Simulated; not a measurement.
# OsPd4: one candidate of a structure search, part 2 of 2

The task: take a trial cell of OsPd4 to zero force and stress.

DFT PBE, scalar-relativistic, plane waves, PAW.

### Step 4. Spin check on a coarse mesh

input.yaml

```yaml
crystal:
  lattice:
    - [4.6923253278, 0.0, 0.0]
    - [0.0, 4.6923253278, 0.0]
    - [0.0, 0.0, 4.6923253278]
  atoms:
    - { symbol: Pd, position: [0.0, 0.5, 0.5], spin: 1.0 }
    - { symbol: Pd, position: [0.5, 0.0, 0.5], spin: 1.0 }
    - { symbol: Pd, position: [0.5, 0.5, 0.0], spin: 1.0 }
    - { symbol: Pd, position: [0.5, 0.5, 0.5], spin: 1.0 }
    - { symbol: Os, position: [0.0, 0.0, 0.0], spin: 1.0 }
basis:
  ecutwfc: 420
kpoints:
  mp_grid: { grid: [4, 4, 4] }
hamiltonian:
  xc: pbe
scf:
  occupations: { method: gaussian, width: 0.1 }
  lower_state_search: "off"
output:
  forces: true
  stress: true
  eigenvalues: true
  populations: true
magnetization:
  spin_polarized: true
```

The run is started by

```
dft run input.yaml --threads 1 --pin off --max-ram 2560MiB --backend cpu --events-out ev --progress --plain --runs-dir out
```

The log of the run (excerpt; [...] marks lines left out):

```text
[...]
SCF converged after 22 iterations
Magnetization: 3.5607 μB (45.7804 up, 42.2196 down)
Absolute magnetization: 3.7210 μB (∫|ρ↑−ρ↓|, with the PAW one-centre terms)
Spin contamination: 0.1432 ħ² per cell (⟨S²⟩ above its minimum at these occupations)
Per-site moments (μB) at R_I (Å): [(0.1886108543090415, 0.9677920988587501), (0.18861085430904145, 0.9677920988587501), (0.1886108543090417, 0.9677920988587501), (0.1503934444913197, 0.9677920988587501), (2.738393071676271, 1.3686647117635673)]
Free energy (F): -39266.515405 eV
[...]
E sigma→0 (E₀):  -39266.498500 eV
Entropy (-TS):   -0.033809 eV (-6.762 meV/atom)
Fermi energy:    13.584623 eV
[...]
--- Forces (eV/Å), atoms counted from 1 ---
  atom   1  Pd     0.00000000    -0.00000000    -0.00000000
  atom   2  Pd     0.00000000    -0.00000000    -0.00000000
  atom   3  Pd     0.00000000     0.00000000    -0.00000000
  atom   4  Pd     0.00000000    -0.00000000     0.00000000
  atom   5  Os    -0.00000000    -0.00000000     0.00000000
[...]
--- Stress (GPa, compression-positive) ---
        2.817054       0.000000       0.000000
        0.000000       2.817054       0.000000
        0.000000       0.000000       2.817054
  P = ⅓ Tr σ = 2.8171 GPa (28.171 kbar)
--- Band table (eV; the first three rows and the last of 20) ---
[...]
--- Löwdin populations: 5 sites ---
  site symbol       q [e]    m [muB]
     0     Pd     17.3663     0.1779
     1     Pd     17.3663     0.1779
     2     Pd     17.3663     0.1779
     3     Pd     17.2409     0.1409
     4     Os     16.2925     2.9110
  spilling = 0.026905 (of n_electrons = 88.000000)
```

Wall time 14 s (1 thread of Arm Neoverse V1, shared host); peak memory 0.4 GiB.

By site:

| atom | moment in the atom's sphere (μB) | Löwdin electrons |
| --- | --- | --- |
| Pd1 | 0.19 | 17.37 |
| Pd2 | 0.19 | 17.37 |
| Pd3 | 0.19 | 17.37 |
| Pd4 | 0.15 | 17.24 |
| Os5 | 2.74 | 16.29 |

The Löwdin counts miss 2.37 of the 88 electrons, which the atomic orbitals do not span, so they are no charges.

The same cell is solved with trial moments on Os and Pd. The largest site moment that stays is 2.74 μB and the cell's total 3.56 μB. The workflow keeps spin only above 0.25 μB on a site, so spin is kept from here on.

### Step 5. Full relaxation

The end of the coarse run is made exact in the group found at a tolerance of 0.06 Å and reduced to its primitive cell.

input.yaml

```yaml
crystal:
  lattice:
    - [4.6923253278, 0.0, 0.0]
    - [0.0, 4.6923253278, 0.0]
    - [0.0, 0.0, 4.6923253278]
  atoms:
    - { symbol: Pd, position: [0.0, 0.5, 0.5], spin: 0.21 }
    - { symbol: Pd, position: [0.5, 0.0, 0.5], spin: 0.21 }
    - { symbol: Pd, position: [0.5, 0.5, 0.0], spin: 0.21 }
    - { symbol: Pd, position: [0.5, 0.5, 0.5], spin: 0.17 }
    - { symbol: Os, position: [0.0, 0.0, 0.0], spin: 3.01 }
basis:
  ecutwfc: 420
kpoints:
  mp_grid: { grid: [8, 8, 8] }
hamiltonian:
  xc: pbe
scf:
  occupations: { method: gaussian, width: 0.1 }
output:
  forces: true
  stress: true
  eigenvalues: true
  populations: true
magnetization:
  spin_polarized: true
relax:
  adjacent_minimum: "off"
  f_tol: 0.01
  max_steps: 80
  cell: { stress_tol: 0.05 }
```

The run is started by

```
dft run input.yaml --threads 1 --pin off --max-ram 2560MiB --backend cpu --events-out ev --progress --plain --runs-dir out
```

The log of the run:

```text
Warning: RAYON_NUM_THREADS=1 ignored (pool sized by the plan → 1); use --threads N
[... 9 set-up lines as earlier in the session ...]
Crystal: 5 atoms, lattice volume = 103.315 Å³
Basis set: ecut = 420 eV, 2007 PW (Γ), exchange–correlation on 64×64×64 points (8 copies of the dense FFT grid, shifted against one another)
Bands: 56, of which v1, the nominal top of the filled ones, is band 44 counted from 1 (43 counted from 0)
[... 1 set-up line as earlier in the session ...]
Space group: Pm-3m (ITA 221), of the structure as read, at distance tolerance 4.7e-5 Å
Magnetic group: BNS 221.92 (UNI 1594), of the structure as read, at distance tolerance 4.7e-5 Å
k-points: 35 of 512
[... 5 set-up lines as earlier in the session ...]
Initial density: superposition of atomic densities (chi_scale 0.1, normalization cell)
Starting moments: Σ|m| = 3.81 μB on 5 of 5 sites
[... 2 set-up lines as earlier in the session ...]
SCF iter   1: F=—  HF=-39271.481678 eV  |F-HF|=—  |Δ(HF+E_count)|=         —  Δρ=8.80e-2 (↑8.31e-2 ↓8.80e-2)  dr2=5.42e1  dr2_m=2.20e-1  M=2.422 μB ∫|m|=2.724 μB  β_m=0.30  ethr=3.10e-3  ⟨swp⟩=6.0  Hψ=14420  notcnv=0  defer=52
Mixer restart at iter 1: flushing history
preconditioner: auto → Kerker (q_TF=auto, 2.656 Å⁻¹)  [metal: Δε(μ)=0.005 eV  Ē_g=6.700 eV  σ=0.100 eV  W_gap=0.03  n_scr=26 (ndim 8)  ℏωp=25.3 eV  f_vac=0.015  D(μ)=10.75/eV (n_scr^D=146)]
spin=Collinear: Kerker preconditioning applied to the charge; magnetization (m = ρ↑ − ρ↓) channel mixes plain (no charge-response kernel on spin).
SCF iter   2: F=—  HF=-39267.470146 eV  |F-HF|=—  |Δ(HF+E_count)|=    4.01e0  Δρ=3.57e-2 (↑3.22e-2 ↓3.57e-2)  dr2=7.75e0  dr2_m=4.10e-2  M=3.049 μB ∫|m|=3.191 μB  β_m=0.37  ethr=3.10e-3  ⟨swp⟩=2.8  Hψ=8032  notcnv=0  defer=281
SCF iter   3: F=—  HF=-39266.544036 eV  |F-HF|=—  |Δ(HF+E_count)|=   9.26e-1  Δρ=1.57e-2 (↑1.46e-2 ↓1.57e-2)  dr2=1.02e0  dr2_m=1.21e-2  M=3.086 μB ∫|m|=3.224 μB  β_m=0.39  ethr=3.10e-3  ⟨swp⟩=2.0  Hψ=6084  notcnv=0  defer=294
SCF iter   4: F=—  HF=-39266.437636 eV  |F-HF|=—  |Δ(HF+E_count)|=   1.06e-1  Δρ=1.09e-2 (↑8.79e-3 ↓1.09e-2)  dr2=2.15e-1  dr2_m=1.11e-2  M=3.178 μB ∫|m|=3.306 μB  β_m=0.63  ethr=1.16e-3  ⟨swp⟩=1.9  Hψ=4365  notcnv=0  defer=297
SCF iter   5: F=—  HF=-39266.500623 eV  |F-HF|=—  |Δ(HF+E_count)|=         —  Δρ=7.40e-3 (↑3.43e-3 ↓7.40e-3)  dr2=6.37e-2  dr2_m=2.41e-2  M=3.361 μB ∫|m|=3.528 μB  β_m=0.63  ethr=2.44e-4  ⟨swp⟩=2.6  Hψ=7395  notcnv=0  defer=297
Mixer restart at iter 5: flushing history
SCF iter   6: F=—  HF=-39266.507914 eV  |F-HF|=—  |Δ(HF+E_count)|=   7.29e-3  Δρ=3.95e-3 (↑1.75e-3 ↓3.95e-3)  dr2=2.92e-2  dr2_m=5.90e-3  M=3.377 μB ∫|m|=3.552 μB  β_m=0.81  ethr=7.24e-5  ⟨swp⟩=1.5  Hψ=4245  notcnv=0  defer=297
SCF iter   7: F=—  HF=-39266.502394 eV  |F-HF|=—  |Δ(HF+E_count)|=   5.52e-3  Δρ=2.05e-3 (↑7.87e-4 ↓2.05e-3)  dr2=6.65e-3  dr2_m=1.16e-3  M=3.354 μB ∫|m|=3.539 μB  β_m=0.90  ethr=3.31e-5  ⟨swp⟩=2.1  Hψ=5334  notcnv=0  defer=297
SCF iter   8: F=—  HF=-39266.507093 eV  |F-HF|=—  |Δ(HF+E_count)|=   4.70e-3  Δρ=1.00e-3 (↑2.74e-4 ↓1.00e-3)  dr2=1.85e-3  dr2_m=2.80e-4  M=3.343 μB ∫|m|=3.528 μB  β_m=0.95  ethr=7.56e-6  ⟨swp⟩=2.3  Hψ=5968  notcnv=0  defer=290
SCF iter   9: F=—  HF=-39266.507767 eV  |F-HF|=—  |Δ(HF+E_count)|=   6.74e-4  Δρ=3.69e-4 (↑1.73e-4 ↓3.69e-4)  dr2=3.70e-4  dr2_m=2.57e-5  M=3.339 μB ∫|m|=3.523 μB  β_m=0.98  ethr=2.11e-6  ⟨swp⟩=2.1  Hψ=4836  notcnv=0  defer=290
SCF iter  10: F=—  HF=-39266.507787 eV  |F-HF|=—  |Δ(HF+E_count)|=   2.07e-5  Δρ=1.12e-4 (↑3.64e-5 ↓1.12e-4)  dr2=4.20e-5  dr2_m=2.24e-6  M=3.342 μB ∫|m|=3.525 μB  β_m=0.99  ethr=4.20e-7  ⟨swp⟩=2.0  Hψ=5111  notcnv=0  defer=290
SCF iter  11: F=—  HF=-39266.506877 eV  |F-HF|=—  |Δ(HF+E_count)|=   9.11e-4  Δρ=2.08e-5 (↑1.38e-5 ↓2.08e-5)  dr2=1.17e-6  dr2_m=4.67e-8  M=3.340 μB ∫|m|=3.524 μB  β_m=0.99  ethr=4.77e-8  ⟨swp⟩=2.0  Hψ=5510  notcnv=0  defer=290
SCF iter  12: F=—  HF=-39266.506877 eV  |F-HF|=—  |Δ(HF+E_count)|=   3.50e-7  Δρ=6.74e-6 (↑3.23e-6 ↓6.74e-6)  dr2=1.20e-7  dr2_m=7.91e-9  M=3.340 μB ∫|m|=3.524 μB  β_m=0.97  ethr=1.33e-9  ⟨swp⟩=2.0  Hψ=5449  notcnv=0  defer=290
SCF iter  13: F=—  HF=-39266.506877 eV  |F-HF|=—  |Δ(HF+E_count)|=   3.11e-8  Δρ=5.07e-6 (↑2.39e-6 ↓5.07e-6)  dr2=9.66e-8  dr2_m=5.36e-9  M=3.340 μB ∫|m|=3.524 μB  β_m=0.94  ethr=1.36e-10  ⟨swp⟩=2.0  Hψ=6575  notcnv=0  defer=290
SCF iter  14: F=-39266.506877 eV  HF=-39266.506877 eV  |F-HF|=2.77e-8  |Δ(HF+E_count)|=  8.51e-10  Δρ=2.56e-6 (↑1.12e-6 ↓2.56e-6)  dr2=3.06e-8  dr2_m=8.46e-10  M=3.340 μB ∫|m|=3.524 μB  ethr=1.10e-10  ⟨swp⟩=8.6  Hψ=16015  notcnv=0
SCF 1 converged in 14 iterations: F = -39266.506877 eV  dr2 = 3.06e-8
relax step   1: F+E_penalty+E_count = -39266.50687715 eV  Δ(F+E_penalty+E_count) = +0.000e0 eV  max|allowed force component| = 5.974e-29 eV/Å  Δτ_max = 0.0000 Å  P = +2.909 GPa  Ω = 103.315 Å³  (14 SCF iters, dr2 threshold 1.00e-7 eV, accepted)
[... 19 lines left out ...]
relax step   2: F+E_penalty+E_count = -39266.53402884 eV  Δ(F+E_penalty+E_count) = -2.715e-2 eV  max|allowed force component| = 1.956e-29 eV/Å  Δτ_max = 0.0000 Å  P = -0.086 GPa  Ω = 106.651 Å³  energy of the carried Pulay correction = -1.211e-3 eV  (9 SCF iters, dr2 threshold 5.00e-7 eV, accepted)
[... 12 lines left out ...]
relax step   3: F+E_penalty+E_count = -39266.53409266 eV  Δ(F+E_penalty+E_count) = -6.382e-5 eV  max|allowed force component| = 8.309e-30 eV/Å  Δτ_max = 0.0000 Å  P = -0.005 GPa  Ω = 106.552 Å³  energy of the carried Pulay correction = -1.176e-3 eV  (8 SCF iters, dr2 threshold 1.86e-8 eV, accepted)
[... 15 lines left out ...]
relax step   4: F+E_penalty+E_count = -39266.53511419 eV  Δ(F+E_penalty+E_count) = -1.022e-3 eV  max|allowed force component| = 1.488e-29 eV/Å  Δτ_max = 0.0000 Å  P = -0.019 GPa  Ω = 106.552 Å³  stress off target by 1.94e-2 GPa  SCF on the basis re-selected at this cell (its energy is not comparable with the rows above)  (11 SCF iters)
basis re-selected at this cell: Δ(F+E_penalty+E_count) = -1.022e-3 eV, ΔP = -0.014 GPa vs the last step (what re-selecting the basis moved, of the pressure what is left beyond the Pulay correction that the steps carried, after the strain that the cell walked since its last selection, with what the two solves' SCF thresholds leave and, on support functions, any second-order correction that the steps lacked; it is no measure of the basis error at this ecutwfc). This SCF's stress stands 1.94e-2 GPa from its target on what of the cell is left free (relax.cell.stress_tol is 5.00e-2 GPa) and its largest allowed force component is 1.49e-29 eV/Å (relax.f_tol is 1.00e-2 eV/Å): within both
SCF converged after 11 iterations
Magnetization: 3.4208 μB (45.7104 up, 42.2896 down)
Absolute magnetization: 3.6210 μB (∫|ρ↑−ρ↓|, with the PAW one-centre terms)
Spin contamination: 0.1953 ħ² per cell (⟨S²⟩ above its minimum at these occupations)
Per-site moments (μB) at R_I (Å): [(0.1432501191980118, 0.9777962112665328), (0.1432501191980124, 0.9777962112665328), (0.14325011919801192, 0.9777962112665328), (0.09158922885924667, 0.9777962112665328), (2.8141102837082874, 1.382812663210159)]
Free energy (F): -39266.535114 eV
Harris-Foulkes:  -39266.535114 eV  (|F-HF|=2.91e-11)
Internal energy: -39266.489888 eV  (E = F + TS)
E sigma→0 (E₀):  -39266.512501 eV
Entropy (-TS):   -0.045226 eV (-9.045 meV/atom)
Fermi energy:    12.963290 eV
--- Per-component energies (eV) ---
  E_band       = -1280.517814
  E_kinetic    = 2616.806986
  E_local      = -11652.094663  (includes V_loc(G=0)·N_el)
  E_nonlocal   = 871.198640
  E_hartree    = 4767.739305
  E_xc         = -932.525042
  E_vxc        = -1118.061398  (∫ρ·V_xc dr)
  E_paw        = -24016.892525  (= ΣΔE_a)
  E_vpaw       = -1533.846429  (= ΣTr[D̂ρ^β])
  E_aug_tail   = 0.000665  (compensation charges beyond the density's cutoff)
  E_ewald      = -10920.723255
  E_smearing   = -0.045226  (= −TS)
  E_closure    = 0.000000  (closes the sum)
  Σ components = -39266.535114   (vs F -39266.535114, Δ=0.00e0)
--- Forces (eV/Å), atoms counted from 1 ---
  atom   1  Pd    -0.00000000     0.00000000    -0.00000000
  atom   2  Pd     0.00000000     0.00000000     0.00000000
  atom   3  Pd    -0.00000000     0.00000000     0.00000000
  atom   4  Pd     0.00000000     0.00000000    -0.00000000
  atom   5  Os     0.00000000     0.00000000     0.00000000
  max |Σ_I F_I| component: 4.13e-29 eV/Å
--- Stress (GPa, compression-positive) ---
       -0.019374      -0.000000      -0.000000
       -0.000000      -0.019374      -0.000000
       -0.000000      -0.000000      -0.019374
  P = ⅓ Tr σ = -0.0194 GPa (-0.194 kbar)
--- Band table (eV; the first three rows and the last of 70) ---
  k-point 0 ↑: bands = ["-73.5417", "-71.5372", "-70.9077", "-70.9077", "-70.8929", "-37.6306", "-37.6306", "-37.6306", "-36.6086", "-36.6086", "-36.6086", "-36.5290", "-36.5290", "-36.5290", "-36.5170", "-36.5170", "-36.5170", "-33.0970", "-33.0970", "-33.0970", "6.9226", "7.4078", "7.4078", "7.9334", "7.9334", "7.9334", "8.7492", "9.6149", "9.6149", "10.4401", "10.4401", "10.4401", "11.7633", "11.7633", "11.7633", "11.8082", "11.8082", "12.0051", "12.3868", "12.3868", "12.3868", "13.0174", "13.0174", "13.0174", "13.8059", "13.8059", "14.5653", "14.5653", "14.5653", "16.3751", "19.7602", "19.7602", "20.8924", "20.8924", "20.8924", "21.5351"]
[... 3 lines left out ...]
--- Relaxed structure (3 steps of the walk, 3 accepted, 1 SCFs on fresh bases) ---
  F+E_penalty+E_count = -39266.53511419 eV   max|allowed force component| = 1.488e-29 eV/Å   (the final SCF, on the basis selected at the relaxed cell)
  cell:  # Å, volume = 106.5524 Å³
    - [4.740830115231675, 1.4123486258839727e-33, 0.0]
    - [1.4123486258839727e-33, 4.740830115231675, 0.0]
    - [-1.283953296258157e-34, 0.0, 4.740830115231675]
  atoms:
    - { symbol: Pd, position: [-2.7362836260649417e-36, 0.5, 0.5] }
    - { symbol: Pd, position: [0.5, -5.771848273693392e-37, 0.5] }
    - { symbol: Pd, position: [0.5, 0.5, 4.2754431656173693e-38] }
    - { symbol: Pd, position: [0.5, 0.5, 0.5] }
    - { symbol: Os, position: [6.840709065355256e-37, 6.413164747485044e-38, -1.3467645971966911e-36] }
--- Löwdin populations: 5 sites ---
  site symbol       q [e]    m [muB]
     0     Pd     17.3729     0.1313
     1     Pd     17.3729     0.1313
     2     Pd     17.3729     0.1313
     3     Pd     17.2420     0.0676
     4     Os     16.2750     2.9924
  spilling = 0.026867 (of n_electrons = 88.000000)
```

Run time: 2.2 min. Hardware: 1 thread of Arm Neoverse V1, shared host; peak memory 0.59 GiB.

The steps of the relaxation:

| step | energy from step 1 (eV/cell) | largest force component (eV/Å) | pressure (GPa) | volume (Å³) |
| --- | --- | --- | --- | --- |
| 1 | 0.0000 | 0.0000 | 2.91 | 103.32 |
| 2 | -0.0272 | 0.0000 | -0.09 | 106.65 |
| 3 | -0.0272 | 0.0000 | -0.01 | 106.55 |
| 4 | -0.0282 | 0.0000 | -0.02 | 106.55 |

Step 1 is the start. Step 4 repeats the geometry before it on a plane-wave basis chosen anew for that cell, so its energy need not be comparable with the rows above.

|  | before | after | change |
| --- | --- | --- | --- |
| a (Å) | 4.692 | 4.741 | +1.0 % |
| b (Å) | 4.692 | 4.741 | +1.0 % |
| c (Å) | 4.692 | 4.741 | +1.0 % |
| volume (Å³/atom) | 20.66 | 21.31 | +3.1 % |
| shortest distance (Å) | 2.346 | 2.370 | +1.0 % |
| space group (0.01 Å) | Pm-3m | Pm-3m | same |

The run keeps the 48 symmetry operations of the start, so it could not have lowered the symmetry.

Per atom:

| atom | moment in the atom's sphere (μB) | Löwdin electrons |
| --- | --- | --- |
| Pd1 | 0.14 | 17.37 |
| Pd2 | 0.14 | 17.37 |
| Pd3 | 0.14 | 17.37 |
| Pd4 | 0.09 | 17.24 |
| Os5 | 2.81 | 16.27 |

The Löwdin counts miss 2.36 of the 88 electrons, which the atomic orbitals do not span, so they are no charges.

### Step 6. Outcome

This closing draws on all 2 parts. Changes of volume or cell count from the first structure of part 1.

| quantity | value |
| --- | --- |
| symmetry at the end (tolerance 0.05 Å) | space group Pm-3m (No. 221) |
| conventional cell | a = 4.741 Å, b = 4.741 Å, c = 4.741 Å, α = 90.00°, β = 90.00°, γ = 90.00° |
| volume | 21.31 Å³/atom |
| energy over the elements | +1.89 eV/atom |
| gap on the mesh | none (metal) |
| total moment | 3.42 μB/cell |

What this shows: The space group Pm-3m (No. 221) is kept, and the volume per atom grows by 30.5 % from the first guess. With a positive formation energy it can't be a ground state. No finished test with a distortion of lower symmetry is shown, so the end may be a saddle point. Spin-orbit coupling is left out for Os. Other magnetic orders were not searched.
